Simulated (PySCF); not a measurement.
# C3H9AlOSi: NMR shifts, electronic excitations and K edges in gas and solvents, part 2 of 2

PySCF 2.14.0. Atoms count from 0. Earlier steps stand in the parts before.

## Step 8: K-edge absorption: BHandHLYP/def2-SVPD+aug-pcX-1+pcseg-1

What the job is given:

```
{"job": {"kind": "xas", "xc": "BHandHLYP", "basis": {"default": "aug-pcX-1", "H": "pcseg-1", "Si": "def2-SVPD", "Al": "def2-SVPD"}}, "charge": 0, "multiplicity": 1}
Al     2.539127     0.682737     0.909265
O      1.474842     0.679727    -0.413438
Si     0.407607     0.513267    -1.665026
C     -1.157626    -0.269084    -1.025839
C     -1.097668    -1.298599     0.076053
C     -1.658991     0.055345     0.360048
H      2.543095    -0.587312     1.857467
H      3.457622     1.951870     1.132087
H      1.024530    -0.343029    -2.726522
H      0.113034     1.856560    -2.254835
H     -1.935152    -0.429372    -1.782852
H     -1.788785    -2.144307     0.024247
H     -0.119304    -1.549323     0.498597
H     -2.738826     0.149123     0.503799
H     -1.069377     0.739925     0.978187
```

With the program's defaults for keys left out, this is: core-valence-separated TDA BHandHLYP/aug-pcX-1 H:pcseg-1 Si:def2-SVPD Al:def2-SVPD, K edges, non-relativistic, gas phase.

Output:

```text
coarse grid: 13176 points
cycle   1  E = -726.4355820421  dE =  5.235e-01  |g| = 7.815e-01  |ddm| = 4.452e+00
cycle   2  E = -726.3446275770  dE =  9.095e-02  |g| = 1.069e+00  |ddm| = 1.636e+00
cycle   3  E = -726.5528415139  dE = -2.082e-01  |g| = 6.787e-02  |ddm| = 8.878e-01
cycle   4  E = -726.5536392672  dE = -7.978e-04  |g| = 3.497e-02  |ddm| = 1.488e-01
cycle   5  E = -726.5539375733  dE = -2.983e-04  |g| = 3.905e-03  |ddm| = 4.733e-02
cycle   6  E = -726.5539415500  dE = -3.977e-06  |g| = 8.936e-04  |ddm| = 9.564e-03
final grid: 117000 points
cycle   7  E = -726.6300281091  dE = -5.584e-05  |g| = 2.930e-03  |ddm| = 4.662e-02
cycle   8  E = -726.6300283837  dE = -2.745e-07  |g| = 2.556e-03  |ddm| = 8.362e-03
cycle   9  E = -726.6300299696  dE = -1.586e-06  |g| = 2.524e-04  |ddm| = 3.321e-03
cycle  10  E = -726.6300299837  dE = -1.406e-08  |g| = 1.268e-04  |ddm| = 4.896e-04
cycle  11  E = -726.6300299866  dE = -2.928e-09  |g| = 3.117e-05  |ddm| = 1.468e-04
cycle  12  E = -726.6300299868  dE = -2.065e-10  |g| = 8.356e-06  |ddm| = 5.208e-05
converged SCF energy = -726.6300299868

C K edge
   eV          f      from atoms
  285.423   0.01539   C3
  285.560   0.00701   C5
  285.629   0.00140   C3
  285.775   0.00721   C4
  285.867   0.00068   C3
  285.888   0.00336   C5 C4
  285.895   0.01910   C4 C5
  286.214   0.02143   C3
  286.249   0.01530   C4
  286.366   0.02062   C5
  286.562   0.01035   C3
  286.569   0.03042   C4
  286.669   0.01634   C5
  286.702   0.01754   C3
  286.811   0.01366   C4
  286.904   0.02009   C5

O K edge
   eV          f      from atoms
  530.796   0.01468   O1
  531.891   0.00033   O1
  533.341   0.02186   O1
  533.687   0.01077   O1
  533.856   0.00383   O1
  534.024   0.00537   O1
  534.261   0.00405   O1
  534.400   0.00054   O1
```

Run time: 52 s. Hardware: 1 thread, shared host.

## Step 9: Run by run: NMR shifts

Shifts (ppm) of some atoms, chosen among heavy atoms and hydrogens apart, means over like atoms, with basis size and wall time:

```
                             run   C4    C3    H6    H10   Al0    O1    Si2  functions  time
    PBE0/pcSseg-1 in cyclohexane  2.3  -4.3  4.40  -0.47  91.5  70.5  -23.3        161  50 s
PBE0/pcSseg-1 in dichloromethane  2.3  -4.0  4.21  -0.40  80.7  69.8  -23.8        161  44 s
```

The continuum's effect on the ground state:

```
        solvent     ε  polarisation energy (Eh)  μ (D)
    cyclohexane  2.02                   -0.0029   0.81
dichloromethane  8.93                   -0.0067   0.91
```

## Step 10: Side by side: electronic excitations

Excitations and ground-state properties, with basis size and wall time:

```
                                   run  lowest singlet (eV)  brightest (eV)      f  gap (eV)  α (Å³)  μ (D)  functions  time
                   CAM-B3LYP/def2-SVPD                 5.63            6.94  0.034      9.09   13.07   0.72        203  79 s
    CAM-B3LYP/def2-SVPD in cyclohexane                 5.73            7.08  0.037      9.25   14.58   0.81        203  72 s
CAM-B3LYP/def2-SVPD in dichloromethane                 5.92            7.23  0.043      9.44   16.73   0.92        203  68 s
```

The continuum's effect on the ground state:

```
        solvent     ε  polarisation energy (Eh)  μ (D)
    cyclohexane  2.02                   -0.0028   0.81
dichloromethane  8.93                   -0.0067   0.92
```

## Step 11: Results

The summary covers parts 1 to 2.

```
                                                                            quantity                                                  value
                                                                         point group                                                     C1
                                                rotational constants (main isotopes)                                   3.63, 1.42, 1.13 GHz
¹³C shifts against TMS (PBE0/pcSseg-1, cyclohexane, means over atoms taken as alike)                                          2.3, -4.3 ppm
 ¹H shifts against TMS (PBE0/pcSseg-1, cyclohexane, means over atoms taken as alike)                      5.18, 4.40, 0.68, 0.45, -0.47 ppm
                              ²⁷Al shifts against AlH4- (PBE0/pcSseg-1, cyclohexane)                                               91.5 ppm
                                 ¹⁷O shifts against H2O (PBE0/pcSseg-1, cyclohexane)                                               70.5 ppm
                                ²⁹Si shifts against TMS (PBE0/pcSseg-1, cyclohexane)                                              -23.3 ppm
                                                lowest singlet (CAM-B3LYP/def2-SVPD)                            5.63 eV (220 nm), f = 0.000
                                            brightest single state of those computed                            state 3, 6.94 eV, f = 0.034
                                                                            C K edge  first line 285.42 eV, strongest 286.57 eV (f = 0.030)
                                                                            O K edge  first line 530.80 eV, strongest 533.34 eV (f = 0.022)
                                                           range of the shift of Al0                                       80.7 to 91.5 ppm
                                                         range of the lowest singlet                                        5.63 to 5.92 eV
```

What this shows: Over 8 steps the energy fell by 0.169 eV; of the close pairs, Al0–H6 changed most, 1.534 to 1.585 Å. No frequency check was run at this level, so the end point may be a saddle. At PBE0/pcSseg-1: The widest tensor belongs to Al0: span 141 ppm, with a paramagnetic part of -401 ppm. The lowest singlet, at 5.63 eV, is HOMO→LUMO 0.55, HOMO−2→LUMO 0.39 and is dark; of the 6 states computed, the strongest absorption comes from state 3 at 6.94 eV. At the C edge the strongest single line lifts a 1s electron of C4 into several orbitals, led by LUMO+3 (weight 0.16), 1.1 eV above the first line. At the O edge the strongest single line lifts a 1s electron of O1 into several orbitals, led by LUMO+7 (weight 0.27), 2.5 eV above the first line. Absolute edge energies from this method are off by several eV; spacings are better. Across the 2 runs the shift of Al0 moves most, between 80.7 (PBE0/pcSseg-1 in dichloromethane) and 91.5 ppm (PBE0/pcSseg-1 in cyclohexane). Part of that comes from the computed reference. The continuum holds electrostatics alone: no hydrogen bonds to the solvent, and the gas-phase geometry is kept. The lowest singlet runs from 5.63 eV (CAM-B3LYP/def2-SVPD) to 5.92 eV (CAM-B3LYP/def2-SVPD in dichloromethane), while the orbital gap spans 9.09 to 9.44 eV. The lowest state need not be the same one in every run.
